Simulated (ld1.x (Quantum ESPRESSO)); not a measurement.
# A TM potential for Br, from input to tests

Task: generate the file, and judge it by its errors in other configurations, its logarithmic derivatives, its ghosts and its cutoff.

The numbers are computed with ld1.x (Quantum ESPRESSO) 7.5 (LDA (PW92), scalar-relativistic, spin-unpolarised reference atom).

## (1) Settings

Typed settings, in words:

| Quantity | Value |
| --- | --- |
| element | bromine (Br, Z = 35) |
| type | norm-conserving Troullier–Martins (Kleinman–Bylander form) |
| frozen core | [Ar] |
| valence charge | 17 |
| reference configuration | 3d10 4s1.75 4p5.25 |
| partial waves | 4s (bound): rc 1.15 bohr; 4p (bound): rc 1.50 bohr; 3d (bound): rc 0.85 bohr |
| local potential | all-electron potential smoothed inside 0.75 bohr (lloc = -2) |
| core correction | a·sin(br)/r model core inside 0.55 bohr |

An earlier all-electron run gives the scale for the radii.

All-electron outer shells of the reference configuration (LDA (PW92), scalar-relativistic, ld1.x):

```json
{"shell": "3s", "level (eV)": "-237.59", "outermost node (bohr)": "0.23", "outermost maximum (bohr)": "0.48"}
{"shell": "3p", "level (eV)": "-173.60", "outermost node (bohr)": "0.21", "outermost maximum (bohr)": "0.48"}
{"shell": "3d", "level (eV)": "-67.38", "outermost node (bohr)": "–", "outermost maximum (bohr)": "0.43"}
{"shell": "4s", "level (eV)": "-20.52", "outermost node (bohr)": "0.67", "outermost maximum (bohr)": "1.41"}
{"shell": "4p", "level (eV)": "-8.15", "outermost node (bohr)": "0.70", "outermost maximum (bohr)": "1.66"}
```

## (2) Generation

File Br.in:

```
 &input
   title='Br', zed=35., rel=1, dft='PW', iswitch=3,
   config='[Ar] 3d10 4s1.75 4p5.25',
   nld=3, rlderiv=1.65, eminld=-7.0, emaxld=5.0, deld=0.02
 /
 &inputp
   pseudotype=2, tm=.true., lloc=-2, rcloc=0.75,
   nlcc=.true., rcore=0.55,
   file_pseudopw='Br.UPF', file_wfcaegen='ae.wfc', file_wfcncgen='nc.wfc', file_beta='beta', file_chi='chi'
 /
3
4S  1  0   1.75   0.00  1.15  1.15  0.0
4P  2  1   5.25   0.00  1.50  1.50  0.0
3D  3  2  10.00   0.00  0.85  0.85  0.0
 &test
   configts(1)='3d10 4s1.75 4p5.25'
 /
```

Started as:

```sh
ld1.x < Br.in > Br.out
```

The output, Br.out (without the banner and most projector matrices):

```text
     Program LD1 v.7.5
     --------------------------- All-electron run ----------------------------

     Br
     scalar relativistic calculation

     atomic number is 35.00
     dft =PW   lsd =0 sic =0 latt =0  beta=0.20 tr2=1.0E-14
     Exchange-correlation= PW
                           (   1   4   0   0   0   0   0)
     mesh =1213 r(mesh) =  98.95369 a.u. xmin = -7.00 dx = 0.01250
     1 Ry =  13.60569312 eV, c = 137.03599908

     n l     nl                  e(Ry)          e(Ha)          e(eV)
     1 0     1S 1( 2.00)      -977.2617      -488.6308    -13296.3225
     2 0     2S 1( 2.00)      -127.2214       -63.6107     -1730.9348
     2 1     2P 1( 6.00)      -112.3236       -56.1618     -1528.2399
     3 0     3S 1( 2.00)       -17.4625        -8.7312      -237.5893
     3 1     3P 1( 6.00)       -12.7594        -6.3797      -173.6007
     3 2     3D 1(10.00)        -4.9527        -2.4764       -67.3851
     4 0     4S 1( 1.75)        -1.5085        -0.7542       -20.5239
     4 1     4P 1( 5.25)        -0.5993        -0.2996        -8.1534

     final scf error:  5.0E-15 reached in  27 iterations

     Etot =   -5206.003976 Ry,   -2603.001988 Ha,  -70831.292495 eV

     Ekin =    5316.795508 Ry,    2658.397754 Ha,   72338.688077 eV
     Encl =  -12559.298703 Ry,   -6279.649352 Ha, -170877.963996 eV
     Eh   =    2213.954331 Ry,    1106.977165 Ha,   30122.383213 eV
     Exc  =    -177.455111 Ry,     -88.727556 Ha,   -2414.399789 eV

     normalization and overlap integrals

     s(1S/1S) =  1.000000  <r> =   0.0428  <r2> =    0.0025  r(max) =   0.0279
     s(2S/2S) =  1.000000  <r> =   0.1898  <r2> =    0.0425  r(max) =   0.1604
     s(2P/2P) =  1.000000  <r> =   0.1656  <r2> =    0.0336  r(max) =   0.1280
     s(3S/3S) =  1.000000  <r> =   0.5526  <r2> =    0.3514  r(max) =   0.4817
     s(3P/3P) =  1.000000  <r> =   0.5649  <r2> =    0.3741  r(max) =   0.4817
     s(3D/3D) =  1.000000  <r> =   0.5907  <r2> =    0.4333  r(max) =   0.4305
     s(4S/4S) =  1.000000  <r> =   1.6661  <r2> =    3.1905  r(max) =   1.4115
     s(4P/4P) =  1.000000  <r> =   2.0931  <r2> =    5.1723  r(max) =   1.6606

     ------------------------ End of All-electron run ------------------------

     --------------------- Generating NC pseudopotential ---------------------

      Generating local potential from pseudized AE potential:
      Matching radius rcloc =   0.7500
      Enforcing V''(0)=0 (lloc=-2)

      Local pseudo, rcloc= 0.756 Estimated cut-off energy=    54.23 Ry

      Computing core charge for nlcc:

       r > 0.55 : true rho core
       r < 0.55 : rho core = a sin(br)/r    a=  39.18  b=   4.19

      Integrated core pseudo-charge :   8.93

      Wfc   4S  rcut= 1.156  Using Troullier-Martins method

      Wfc   4P  rcut= 1.484  Using Troullier-Martins method

      Wfc   3D  rcut= 0.856  Using Troullier-Martins method

     ------------------- End of pseudopotential generation -------------------

     [... the all-electron block is printed once more ...]


     Computing logarithmic derivative in   1.65024
     Computing logarithmic derivative in   1.65024
     Computing the partial wave expansion
     R is outside the sphere for l=    0 j= 0.00
     R is outside the sphere for l=    1 j= 0.00
     R is outside the sphere for l=    2 j= 0.00

     ---------------------- Testing the pseudopotential ----------------------

     Br
     scalar relativistic calculation

     atomic number is 35.00   valence charge is 17.00
     dft =PW   lsd =0 sic =0 latt =0  beta=0.20 tr2=1.0E-14
     mesh =1213 r(mesh) =  98.95369 xmin = -7.00 dx = 0.01250

     n l     nl             e AE (Ry)        e PS (Ry)    De AE-PS (Ry)
     3 2     3D   1(10.00)       -4.95272       -4.95279        0.00007
     1 0     4S   1( 1.75)       -1.50848       -1.50847       -0.00000
     2 1     4P   1( 5.25)       -0.59926       -0.59926       -0.00000

     eps = 2.8E-15  iter =  6

     Etot =   -5206.003976 Ry,   -2603.001988 Ha,  -70831.292495 eV
     Etotps =  -327.914555 Ry,    -163.957277 Ha,   -4461.504803 eV

     Ekin =     368.093249 Ry,     184.046624 Ha,    5008.163783 eV
     Encl =    -718.642231 Ry,    -359.321116 Ha,   -9777.625667 eV
     Ehrt =     255.434339 Ry,     127.717170 Ha,    3475.361236 eV
     Ecxc =     -64.389068 Ry,     -32.194534 Ha,    -876.057898 eV
     (Ecc =     -22.698126 Ry,     -11.349063 Ha,    -308.823740 eV)
     Epseu=    -168.410844 Ry,     -84.205422 Ha,   -2291.346257 eV

     ---------------------- End of pseudopotential test ----------------------
```

Run time: 1.6 s. Hardware: 1 thread of Neoverse-V1, shared host. This counts the later configuration tests of the new file too.

All-electron and pseudo partial waves u(r) = r·R(r), from the program's wave files:

```csv
r (bohr),4p AE,4p PS
0.075,0.1962,0.0030
0.150,0.1404,0.0120
0.225,-0.0705,0.0268
0.300,-0.2493,0.0476
0.375,-0.3350,0.0741
0.450,-0.3328,0.1063
0.525,-0.2681,0.1439
0.600,-0.1662,0.1866
0.675,-0.0468,0.2342
0.750,0.0767,0.2860
0.825,0.1957,0.3413
0.900,0.3051,0.3989
0.975,0.4022,0.4573
1.050,0.4860,0.5148
1.125,0.5564,0.5693
1.200,0.6140,0.6186
1.275,0.6597,0.6608
1.350,0.6945,0.6947
1.425,0.7198,0.7198
1.500,0.7366,0.7366
1.575,0.7461,0.7461
1.650,0.7493,0.7493
1.725,0.7472,0.7472
1.800,0.7407,0.7407
1.875,0.7304,0.7304
1.950,0.7172,0.7172
```

## (3) Configuration tests

File Br.test.in:

```
 &input
   title='Br', zed=35., rel=1, dft='PW', iswitch=2,
   config='[Ar] 3d10 4s1.75 4p5.25'
 /
 &test
   file_pseudo='Br.UPF', nconf=10,
   configts(1)='3d10 4s1.75 4p5.25',
   configts(2)='3d10 4s2 4p5',
   configts(3)='3d10 4s2 4p4',
   configts(4)='3d10 4s2 4p3',
   configts(5)='3d10 4s2 4p5.3',
   configts(6)='3d10 4s1 4p5',
   configts(7)='3d10 4s2 4p1',
   configts(8)='3d10 4s2 4p4.5',
   configts(9)='3d10 4s1.75 4p5.25', lsdts(9)=1,
   configts(10)='3d10 4s2 4p5', lsdts(10)=1
 /
```

Started as:

```sh
ld1.x < Br.test.in > Br.test.out
```

Br.test.out, the pseudopotential blocks:

```text
     ---------------------- Testing the pseudopotential ----------------------

     Br
     scalar relativistic calculation

     atomic number is 35.00   valence charge is 17.00
     dft =PW   lsd =0 sic =0 latt =0  beta=0.20 tr2=1.0E-14
     mesh =1213 r(mesh) =  98.95369 xmin = -7.00 dx = 0.01250

     n l     nl             e AE (Ry)        e PS (Ry)    De AE-PS (Ry)
     3 2     3D   1(10.00)       -4.95272       -4.95279        0.00007
     1 0     4S   1( 1.75)       -1.50848       -1.50847       -0.00000
     2 1     4P   1( 5.25)       -0.59926       -0.59926       -0.00000

     eps = 9.3E-16  iter =  6

     Etot =   -5206.003976 Ry,   -2603.001988 Ha,  -70831.292495 eV
     Etotps =  -327.914555 Ry,    -163.957277 Ha,   -4461.504806 eV

     Ekin =     368.093249 Ry,     184.046625 Ha,    5008.163787 eV
     Encl =    -718.642232 Ry,    -359.321116 Ha,   -9777.625680 eV
     Ehrt =     255.434340 Ry,     127.717170 Ha,    3475.361243 eV
     Ecxc =     -64.389068 Ry,     -32.194534 Ha,    -876.057899 eV
     (Ecc =     -22.698126 Ry,     -11.349063 Ha,    -308.823740 eV)
     Epseu=    -168.410844 Ry,     -84.205422 Ha,   -2291.346257 eV

     ---------------------- End of pseudopotential test ----------------------

     ---------------------- Testing the pseudopotential ----------------------

     Br
     [...]
     n l     nl             e AE (Ry)        e PS (Ry)    De AE-PS (Ry)
     3 2     3D   1(10.00)       -4.92427       -4.92267       -0.00159
     1 0     4S   1( 2.00)       -1.49350       -1.49355        0.00006
     2 1     4P   1( 5.00)       -0.58817       -0.58828        0.00011

     eps = 7.8E-15  iter =  9

     Etot =   -5206.230783 Ry,   -2603.115391 Ha,  -70834.378358 eV
     Etotps =  -328.141367 Ry,    -164.070684 Ha,   -4464.590745 eV
     dEtot_ae =      -0.226807 Ry
     dEtot_ps =      -0.226812 Ry,   Delta E=       0.000006 Ry

     [...]
     ---------------------- End of pseudopotential test ----------------------

     ---------------------- Testing the pseudopotential ----------------------

     Br
     [...]
     n l     nl             e AE (Ry)        e PS (Ry)    De AE-PS (Ry)
     3 2     3D   1(10.00)       -5.74761       -5.73605       -0.01156  !
     1 0     4S   1( 2.00)       -2.24845       -2.24715       -0.00130
     2 1     4P   1( 4.00)       -1.29595       -1.29526       -0.00069

     eps = 5.1E-15  iter =  9

     Etot =   -5205.297027 Ry,   -2602.648514 Ha,  -70821.673964 eV
     Etotps =  -327.207683 Ry,    -163.603842 Ha,   -4451.887322 eV
     dEtot_ae =       0.706949 Ry
     dEtot_ps =       0.706872 Ry,   Delta E=       0.000077 Ry

     [...]
     ---------------------- End of pseudopotential test ----------------------

     ---------------------- Testing the pseudopotential ----------------------

     Br
     [...]
     n l     nl             e AE (Ry)        e PS (Ry)    De AE-PS (Ry)
     3 2     3D   1(10.00)       -6.69413       -6.66837       -0.02576  !
     1 0     4S   1( 2.00)       -3.09203       -3.08864       -0.00339
     2 1     4P   1( 3.00)       -2.08953       -2.08768       -0.00185

     eps = 7.0E-16  iter =  9

     Etot =   -5203.610901 Ry,   -2601.805451 Ha,  -70798.733053 eV
     Etotps =  -325.522530 Ry,    -162.761265 Ha,   -4428.959649 eV
     dEtot_ae =       2.393075 Ry
     dEtot_ps =       2.392025 Ry,   Delta E=       0.001050 Ry

     [...]
     ---------------------- End of pseudopotential test ----------------------

     ---------------------- Testing the pseudopotential ----------------------

     Br
     [...]
     n l     nl             e AE (Ry)        e PS (Ry)    De AE-PS (Ry)
     3 2     3D   1(10.00)       -4.70623       -4.70664        0.00041
     1 0     4S   1( 2.00)       -1.28899       -1.28928        0.00029
     2 1     4P   1( 5.30)       -0.39674       -0.39697        0.00023

     eps = 6.7E-15  iter =  8

     Etot =   -5206.378215 Ry,   -2603.189107 Ha,  -70836.384275 eV
     Etotps =  -328.288877 Ry,    -164.144439 Ha,   -4466.597722 eV
     dEtot_ae =      -0.374239 Ry
     dEtot_ps =      -0.374322 Ry,   Delta E=       0.000084 Ry

     [...]
     ---------------------- End of pseudopotential test ----------------------

     ---------------------- Testing the pseudopotential ----------------------

     Br
     [...]
     n l     nl             e AE (Ry)        e PS (Ry)    De AE-PS (Ry)
     3 2     3D   1(10.00)       -5.86087       -5.85350       -0.00737  !
     1 0     4S   1( 1.00)       -2.30894       -2.30664       -0.00230
     2 1     4P   1( 5.00)       -1.34374       -1.34219       -0.00155

     eps = 5.8E-15  iter =  9

     Etot =   -5204.338164 Ry,   -2602.169082 Ha,  -70808.627970 eV
     Etotps =  -326.249432 Ry,    -163.124716 Ha,   -4438.849656 eV
     dEtot_ae =       1.665812 Ry
     dEtot_ps =       1.665123 Ry,   Delta E=       0.000689 Ry

     [...]
     ---------------------- End of pseudopotential test ----------------------

     ---------------------- Testing the pseudopotential ----------------------

     Br
     [...]
     n l     nl             e AE (Ry)        e PS (Ry)    De AE-PS (Ry)
     3 2     3D   1(10.00)       -8.88513       -8.82903       -0.05610  !
     1 0     4S   1( 2.00)       -4.97646       -4.97004       -0.00642  !
     2 1     4P   1( 1.00)       -3.87093       -3.87058       -0.00034

     eps = 7.6E-15  iter =  9

     Etot =   -5197.689218 Ry,   -2598.844609 Ha,  -70718.164453 eV
     Etotps =  -319.603862 Ry,    -159.801931 Ha,   -4348.432066 eV
     dEtot_ae =       8.314758 Ry
     dEtot_ps =       8.310693 Ry,   Delta E=       0.004065 Ry

     [...]
     ---------------------- End of pseudopotential test ----------------------

     ---------------------- Testing the pseudopotential ----------------------

     Br
     [...]
     n l     nl             e AE (Ry)        e PS (Ry)    De AE-PS (Ry)
     3 2     3D   1(10.00)       -5.31880       -5.31284       -0.00597  !
     1 0     4S   1( 2.00)       -1.85826       -1.85774       -0.00051
     2 1     4P   1( 4.50)       -0.92987       -0.92965       -0.00022

     eps = 8.2E-15  iter =  8

     Etot =   -5205.852443 Ry,   -2602.926222 Ha,  -70829.230783 eV
     Etotps =  -327.762976 Ry,    -163.881488 Ha,   -4459.442471 eV
     dEtot_ae =       0.151533 Ry
     dEtot_ps =       0.151579 Ry,   Delta E=      -0.000046 Ry

     [...]
     ---------------------- End of pseudopotential test ----------------------

     ---------------------- Testing the pseudopotential ----------------------

     Br
     [...]
     n l     nl             e AE (Ry)        e PS (Ry)    De AE-PS (Ry)
     3 2     3D   1( 5.00)       -4.95669       -4.95590       -0.00079
     1 0     4S   1( 1.00)       -1.53420       -1.53442        0.00023
     2 1     4P   1( 3.00)       -0.62198       -0.62226        0.00027
     3 2     3D   2( 5.00)       -4.94555       -4.94665        0.00111
     1 0     4S   2( 0.75)       -1.47894       -1.47867       -0.00027
     2 1     4P   2( 2.25)       -0.57338       -0.57309       -0.00029

     eps = 1.3E-15  iter =  9

     Etot =   -5206.016524 Ry,   -2603.008262 Ha,  -70831.463220 eV
     Etotps =  -327.927243 Ry,    -163.963622 Ha,   -4461.677435 eV
     dEtot_ae =      -0.012548 Ry
     dEtot_ps =      -0.012688 Ry,   Delta E=       0.000140 Ry

     [...]
     ---------------------- End of pseudopotential test ----------------------

     ---------------------- Testing the pseudopotential ----------------------

     Br
     [...]
     n l     nl             e AE (Ry)        e PS (Ry)    De AE-PS (Ry)
     3 2     3D   1( 5.00)       -4.92703       -4.92462       -0.00241
     1 0     4S   1( 1.00)       -1.51702       -1.51737        0.00034
     2 1     4P   1( 3.00)       -0.61002       -0.61040        0.00038
     3 2     3D   2( 5.00)       -4.91781       -4.91739       -0.00042
     1 0     4S   2( 1.00)       -1.46582       -1.46556       -0.00025
     2 1     4P   2( 2.00)       -0.56269       -0.56251       -0.00017

     eps = 7.5E-15  iter = 11

     Etot =   -5206.242598 Ry,   -2603.121299 Ha,  -70834.539110 eV
     Etotps =  -328.153322 Ry,    -164.076661 Ha,   -4464.753402 eV
     dEtot_ae =      -0.238622 Ry
     dEtot_ps =      -0.238767 Ry,   Delta E=       0.000146 Ry

     [...]
     ---------------------- End of pseudopotential test ----------------------
```

The tests as a table, with energies relative to 3d10 4s1.75 4p5.25. Spin-polarised rows fill open shells by Hund's rule and count from the unpolarised reference.

| valence configuration | charge | ΔE all-electron (eV) | error AE − PS (meV) |
| --- | --- | --- | --- |
| 3d10 4s2 4p5 | 0 | -3.086 | +0.1 |
| 3d10 4s2 4p4 | +1 | 9.619 | +1.0 |
| 3d10 4s2 4p3 | +2 | 32.559 | +14 |
| 3d10 4s2 4p5.3 | -0.3 | -5.092 | +1.1 |
| 3d10 4s1 4p5 | +1 | 22.665 | +9.4 |
| 3d10 4s2 4p1 | +4 | 113.128 | +55 |
| 3d10 4s2 4p4.5 | +0.5 | 2.062 | -0.6 |
| 3d10 4s1.75 4p5.25 (spin-polarised) | 0 | -0.171 | +1.9 |
| 3d10 4s2 4p5 (spin-polarised) | 0 | -3.247 | +2.0 |

## (4) Does it scatter like the atom?

Taken from the files of the generation run. The phase is arctan(r·u′/u) with u = r·R, unwrapped, with energies in Ry. A pole is an energy at which the radial function vanishes at the test radius. The pseudo phase is shifted by a multiple of π to meet the all-electron one at the reference energy. Levels narrower than the energy grid can be missing from the poles. The last column is the largest difference on the grid between −1 and +1 Ry.

```tsv
channel	radius (bohr)	reference (Ry)	poles AE	poles PS	window around the reference with phases within 0.05 rad (Ry)	largest difference near zero (rad)
s	1.65	-1.51	2.91	-6.35, 2.97	above -6.0	0.003
p	1.65	-0.60	4.92	2.84	below 1.6	0.027
d	1.65	-4.95	-4.84	-4.84	below 1.7	0.016
```

Phases (rad) along the scan:

```csv
E (Ry),p AE,p PS,s AE,s PS
-7.00,1.305,1.300,1.266,4.372
-6.48,1.291,1.285,1.244,4.076
-5.96,1.274,1.268,1.217,1.267
-5.44,1.254,1.248,1.183,1.207
-4.92,1.230,1.223,1.138,1.155
-4.40,1.200,1.193,1.078,1.091
-3.88,1.163,1.155,0.991,1.001
-3.36,1.114,1.106,0.857,0.866
-2.84,1.048,1.040,0.636,0.643
-2.32,0.952,0.944,0.256,0.260
-1.80,0.806,0.799,-0.284,-0.284
-1.28,0.570,0.565,-0.761,-0.761
-0.76,0.184,0.183,-1.055,-1.053
-0.24,-0.323,-0.326,-1.227,-1.225
0.28,-0.756,-0.770,-1.336,-1.333
0.80,-1.032,-1.059,-1.410,-1.407
1.32,-1.200,-1.240,-1.465,-1.462
1.84,-1.309,-1.366,-1.507,-1.504
2.36,-1.384,-1.469,-1.541,-1.537
2.88,-1.440,-1.581,-1.569,-1.566
3.40,-1.483,-1.797,-1.595,-1.591
3.92,-1.518,-3.324,-1.617,-1.614
4.44,-1.547,-4.365,-1.639,-1.636
4.96,-1.573,-4.524,-1.659,-1.656
```

## (5) Plane-wave convergence, by spherical Bessel functions

This step uses the generator's waves and projectors in a separate script. Basis: spherical Bessel functions vanishing at 20 bohr, q² up to the cutoff; potential fixed at the reference.

All-electron valence levels (Ry): 4s -1.5085, 4p -0.5993, 3d -4.9527. The lowest levels of each channel (Ry) by cutoff; the last column sums, over occupied levels, occupation times the distance from the level at 400 Ry. A positive value at high cutoff is not a bound level.

```csv
cutoff (Ry),s #1,s #2,p #1,d #1,f #1,Σ f·Δε (mRy)
8,-1.3374,-0.0253,-0.5857,0.0708,0.1184,50598.6
15,-1.4554,-0.0291,-0.5916,0.0669,0.1184,50322.8
25,-1.6244,-0.0508,-0.5977,0.0065,0.1184,49795.7
40,-4.6305,-1.4704,-0.5989,-0.2601,0.1184,46987.1
55,-6.0444,-1.5011,-0.5991,-0.5741,0.1184,43792.9
90,-6.3766,-1.5048,-0.5992,-1.5200,0.1184,34326.0
120,-6.3792,-1.5076,-0.5992,-2.5588,0.1184,23933.6
180,-6.3803,-1.5082,-0.5992,-4.3463,0.1184,6057.4
260,-6.3810,-1.5084,-0.5992,-4.9160,0.1184,360.2
400,-6.3814,-1.5085,-0.5992,-4.9520,0.1184,0.0
```

The sum stays within 10 mRy only somewhere over 300 Ry and within 1 mRy only somewhere over 300 Ry. The sum leaves out empty levels, which can need more. Ghost test: ghost state, bound below the all-electron valence or empty levels of the same l: s at -86.8 eV.

## (6) Results

```
                                                quantity                        value
               cutoffs for 10 and 1 mRy, occupied levels  over 300 Ry and over 300 Ry
                                            bound ghosts               s at -86.82 eV
         largest test error (AE − PS), unpolarised tests    +55 meV, for 3d10 4s2 4p1
largest phase difference near zero energy, channels read                    0.027 rad
```

It has a bound ghost (s), a state that the atom doesn't have, and that rules the file out. By total energies transferability is fair: the largest error is 55 meV on 113.1 eV, for 3d10 4s2 4p1. That test lies far up in energy; among those under 40 eV, nearer to bonding, the largest error is 14 meV. The potential is very hard: the looser tolerance needs over 300 Ry. The slowest occupied level is 3d: taken alone it needs over 300 Ry to come within 1 mRy, against 120 Ry for 4s. Near zero energy the phases of the channels with partial waves agree within 0.027 rad. The pseudo curves have a pole with no partner nearby in the atom's: s at -6.35 Ry. All of this concerns the isolated atom, not yet a solid.
